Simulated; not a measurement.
C₂H₆PSi₂, SMILES C#C[SiH]P[SiH3], vertical energies of changing the electron count

With the Python package of the program (0.2.0).

Run as a notebook:

In [1]:
```python
import dft as az
```

In [2]:
```python
def total_energy(molecule, charge=0, unpaired=0):
    calc = (
        molecule.calculation()
        .basis(gaussian="def2-SVPD")
        .functional("r2scan")
    )
    if charge:
        calc = calc.charge(charge)
    if unpaired:
        calc = calc.spin("collinear", total=unpaired)
    return calc.run(threads=1).report["free_energy_ev"]
```

In [3]:
```python
geometry_ang = [
    ("C", (2.7236, 0.5469, 0.9258)),
    ("C", (1.8722, -0.2307, 0.5755)),
    ("Si", (0.5865, -1.3986, 0.0467)),
    ("P", (-0.6729, -0.4526, -1.5007)),
    ("Si", (-1.7035, 0.8755, -0.0687)),
    ("H", (3.471, 1.2301, 1.2333)),
    ("H", (1.2195, -2.6039, -0.5083)),
    ("H", (-1.6983, -1.4802, -1.449)),
    ("H", (-0.7642, 1.9022, 0.4068)),
    ("H", (-2.191, 0.0891, 1.0744)),
    ("H", (-2.843, 1.5221, -0.7358)),
]
c2h6psi2 = az.Crystal.molecule()
for symbol, xyz in geometry_ang:
    c2h6psi2 = c2h6psi2.atom(symbol, xyz)
```

In [4]:
```python
# total-energy differences at one geometry
parent = total_energy(c2h6psi2, 0, 1)
cation = total_energy(c2h6psi2, 1, 0)
print(f"E(N)   = {parent:.5f} eV")
print(f"E(N-1) = {cation:.5f} eV  (0 unpaired)")
print(f"vertical ionisation energy {cation - parent:.3f} eV")
other = total_energy(c2h6psi2, 1, 2)
print(f"to the state with 2 unpaired electrons: {other - parent:.3f} eV")
anion = total_energy(c2h6psi2, -1, 0)
print(f"E(N+1) = {anion:.5f} eV  (0 unpaired)")
print(f"vertical electron affinity {parent - anion:.3f} eV" + ("" if anion < parent else " (unbound in this basis)"))
print(f"fundamental gap IP - EA = {cation + anion - 2 * parent:.3f} eV")
```
```text
E(N)   = -27200.32739 eV
E(N-1) = -27192.64076 eV  (0 unpaired)
vertical ionisation energy 7.687 eV
to the state with 2 unpaired electrons: 9.338 eV
E(N+1) = -27201.52303 eV  (0 unpaired)
vertical electron affinity 1.196 eV
fundamental gap IP - EA = 6.491 eV
```

Reading the output:
- The settings weren't tested for convergence.
- The geometry is a force-field or estimated start, not a minimum of this method, and the basis set is short of its limit. All parts are taken at fixed geometry, without zero-point energy. At an unrelaxed start these energies can be a whole eV from those at the minimum, and a small affinity can change sign.
- The run takes the species as open-shell (spin multiplicity 2), which needn't be its ground state.
- Only the spin states typed were run; another state of an ion can lie lower, by up to an eV or two.
- Finished in 3 min on 1 thread of Arm Neoverse N1, on a shared host, peak memory 0.44 GiB.
